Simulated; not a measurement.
# InRh: from a guess to a relaxed structure, part 2 of 2

Where does this trial cell of InRh go when cell and atoms are let free?

DFT PBE, scalar-relativistic, plane waves, PAW. The steps go on from the part before.

### Step 5. Full relaxation

The end of the coarse run is made exact in the group found at a tolerance of 0.06 Å and reduced to its primitive cell.

input.yaml reads:

```yaml
crystal:
  lattice:
    - [0.0, 2.9959682857, 2.9959682857]
    - [2.9959682857, 0.0, 2.9959682857]
    - [2.9959682857, 2.9959682857, 0.0]
  atoms:
    - { symbol: In, position: [0.25, 0.25, 0.25] }
    - { symbol: Rh, position: [0.0, 0.0, 0.0] }
basis:
  ecutwfc: 420
kpoints:
  mp_grid: { grid: [16, 16, 16] }
hamiltonian:
  xc: pbe
scf:
  occupations: { method: gaussian, width: 0.1 }
output:
  forces: true
  stress: true
  eigenvalues: true
  write_density: true
  write_potential: true
  elf: true
  volumetric_format: npy
relax:
  adjacent_minimum: "off"
  f_tol: 0.01
  max_steps: 80
  cell: { stress_tol: 0.05 }
```

Run with:

```
dft run input.yaml --threads 1 --pin off --max-ram 2560MiB --backend cpu --events-out ev --progress --plain --runs-dir out
```

What it wrote, cut to the lines that bear on the results:

```text
Warning: RAYON_NUM_THREADS=1 ignored (pool sized by the plan → 1); use --threads N
[...]
Pseudopotentials: kind: paw
Pseudopotential: In, paw, valence charge 13, recommended cutoff 420 eV (normal), In.paw
Pseudopotential: Rh, paw, valence charge 17, recommended cutoff 420 eV (normal), Rh.paw
Functional definition: PBE
[...]
Crystal: 2 atoms, lattice volume = 53.783 Å³
Basis set: ecut = 420 eV, 1067 PW (Γ), exchange–correlation on 60×60×60 points (8 copies of the dense FFT grid, shifted against one another)
Bands: 19, of which v1, the nominal top of the filled ones, is band 15 counted from 1 (14 counted from 0)
Symmetry: 24 space group operations
Space group: F-43m (ITA 216), of the structure as read, at distance tolerance 3.8e-5 Å
k-points: 145 of 4096 (time reversal used)
[...]
  atom   2  Rh     0.00000000     0.00000000    -0.00000000
[...]
--- Stress (GPa, compression-positive) ---
       -0.028559       0.000000       0.000000
        0.000000      -0.028559      -0.000000
        0.000000      -0.000000      -0.028559
  P = ⅓ Tr σ = -0.0286 GPa (-0.286 kbar)
--- Band table (eV; the first three rows and the last of 145) ---
  k-point 0: bands = ["-68.3215", "-36.2903", "-36.2903", "-36.2903", "-4.9730", "-4.9730", "-4.9730", "-4.9153", "-4.9153", "2.0052", "6.9316", "6.9316", "6.9316", "7.9273", "7.9273", "16.5184", "16.5427", "16.5427", "16.5427"]
[...]
--- Relaxed structure (1 steps of the walk, 1 accepted, 1 SCFs on fresh bases) ---
  F+E_penalty+E_count = -11999.55758984 eV   max|allowed force component| = 2.220e-16 eV/Å   (the final SCF, on the basis selected at the relaxed cell)
  cell:  # Å, volume = 53.7826 Å³
    - [0.0, 2.9959682857, 2.9959682857]
    - [2.9959682857, 0.0, 2.9959682857]
    - [2.9959682857, 2.9959682857, 0.0]
  atoms:
    - { symbol: In, position: [0.25, 0.25, 0.25] }
    - { symbol: Rh, position: [0.0, 0.0, 0.0] }
```

Wall time 13 s (1 thread of Intel Xeon 6975P-C (Granite Rapids), shared host); peak memory 0.5 GiB.

Step by step:

```
step  E - E(step 1) (eV/cell)  largest force component (eV/Å)  pressure (GPa)  volume (Å³)
   1                   0.0000                          0.0000           -0.03        53.78
   2                   0.0000                          0.0000           -0.03        53.78
```

Step 1 is the start. Step 2 repeats the geometry before it on a plane-wave basis chosen anew for that cell, so its energy need not be comparable with the rows above.

Lengths and angles in the start's conventional setting:

|  | before | after | change |
| --- | --- | --- | --- |
| a (Å) | 5.992 | 5.992 | 0.0 % |
| b (Å) | 5.992 | 5.992 | 0.0 % |
| c (Å) | 5.992 | 5.992 | 0.0 % |
| volume (Å³/atom) | 26.89 | 26.89 | 0.0 % |
| shortest distance (Å) | 2.595 | 2.595 | 0.0 % |
| space group (0.01 Å) | F-43m | F-43m | same |

The run keeps the 24 symmetry operations of the start, so it could not have lowered the symmetry.

Axes a, b and c in the maps are those of this run's conventional cell (a, b, c = 5.992, 5.992, 5.992 Å).

Density in a lattice plane of the grid's cell (edges 5.99 and 5.99 Å, at 0.000 of the third edge), which holds Rh.

Values in e/Å³, 12 rows by 12 columns:
```
 7.36  3.25  0.45  0.12  0.05  0.03  0.02  0.03  0.05  0.12  0.44  3.25
 0.77  0.45  0.20  0.11  0.07  0.05  0.05  0.05  0.07  0.11  0.19  0.44
 0.13  0.12  0.11  0.11  0.11  0.12  0.13  0.12  0.11  0.11  0.11  0.12
 0.05  0.05  0.07  0.11  0.20  0.45  0.77  0.44  0.19  0.11  0.07  0.05
 0.02  0.03  0.05  0.12  0.45  3.25  7.36  3.25  0.44  0.12  0.05  0.03
 0.02  0.02  0.05  0.13  0.77  7.36 15.20  7.36  0.77  0.13  0.05  0.02
 0.02  0.03  0.05  0.12  0.44  3.25  7.36  3.25  0.45  0.12  0.05  0.03
 0.05  0.05  0.07  0.11  0.19  0.44  0.77  0.45  0.20  0.11  0.07  0.05
 0.13  0.12  0.11  0.11  0.11  0.12  0.13  0.12  0.11  0.11  0.11  0.12
 0.77  0.44  0.19  0.11  0.07  0.05  0.05  0.05  0.07  0.11  0.20  0.45
 7.36  3.25  0.44  0.12  0.05  0.03  0.02  0.03  0.05  0.12  0.45  3.25
15.20  7.36  0.77  0.13  0.05  0.02  0.02  0.02  0.05  0.13  0.77  7.36
```
Columns run along the first of these edges and rows up along the second, over one cell in 12 and 12 even steps from the bottom left corner. Atoms in the plane (fractional): Rh at (0.00, 0.00), Rh at (0.50, 0.50).

ELF in the same plane.

Ten even steps from '0' (0.03) to '9' (0.79):
```
998632221000000012223689
876322221100000112222367
543222222111111122222234
322233322221112222333222
222233333222222233333222
112222333222322233322221
111122222234543222222111
000112222367876322221100
000012223689998632221000
000011224799999742211000
000012223689998632221000
000112222367876322221100
111122222234543222222111
112222333222322233322221
222233333222222233333222
322233322221112222333222
543222222111111122222234
876322221100000112222367
998632221000000012223689
999742211000000011224799
```
Columns run along the first of these edges and rows up along the second, over one cell in 24 and 20 even steps from the bottom left corner. Atoms in the plane (fractional): Rh at (0.00, 0.00), Rh at (0.50, 0.50).

Both are smooth fields of the valence electrons: close to the nuclei they are not physical.

### Step 6. A run with other settings

input.yaml reads:

```yaml
crystal:
  lattice:
    - [0.0, 2.9959682857, 2.9959682857]
    - [2.9959682857, 0.0, 2.9959682857]
    - [2.9959682857, 2.9959682857, 0.0]
  atoms:
    - { symbol: In, position: [0.25, 0.25, 0.25], spin: 2.0 }
    - { symbol: Rh, position: [0.0, 0.0, 0.0] }
basis:
  ecutwfc: 420
kpoints:
  mp_grid: { grid: [16, 16, 16] }
hamiltonian:
  xc: pbe
scf:
  occupations: { method: gaussian, width: 0.1 }
  max_iter: 50
output:
  forces: true
  eigenvalues: true
  stress: true
```

Run with:

```
dft run input.yaml --threads 1 --pin off --max-ram 2560MiB --backend cpu --events-out ev --progress --plain --runs-dir out
```

What it wrote:

```text
Error: inconsistent input (magnetization.spin_polarized): false but per-atom `spin:`, `per_species`, `initial_magnetization`, `magnetic_field`, or `spin_locking` is set
```

Wall time 0.02 s (1 thread of Intel Xeon 6975P-C (Granite Rapids), shared host); peak memory 0.037 GiB.

### Step 7. Why it ended so

The run ended at the input check. The line that matters: «inconsistent input (magnetization.spin_polarized): false but per-atom `spin:`, `per_species`, `initial_magnetization`, `magnetic_field`, or `spin_locking` is set»

Starting moments are given, but spin polarisation is off.

Fix: make the spin settings agree.

### Step 8. Outcome

This closing draws on all 2 parts. Changes of volume or cell count from the first structure of part 1.

```
                              quantity                                                                      value
symmetry at the end (tolerance 0.05 Å)                                                space group F-43m (No. 216)
                     conventional cell  a = 5.992 Å, b = 5.992 Å, c = 5.992 Å, α = 90.00°, β = 90.00°, γ = 90.00°
                                volume                                                              26.89 Å³/atom
              energy over the elements                                                              +0.59 eV/atom
                       gap on the mesh                                                               none (metal)
```

The space group F-43m (No. 216) is kept, and the volume per atom grows by 22.4 % from the first guess. The formation energy is positive, so the separate elements lie lower. No finished test with a distortion of lower symmetry is shown, so the end may be a saddle point. Other magnetic orders were not searched.
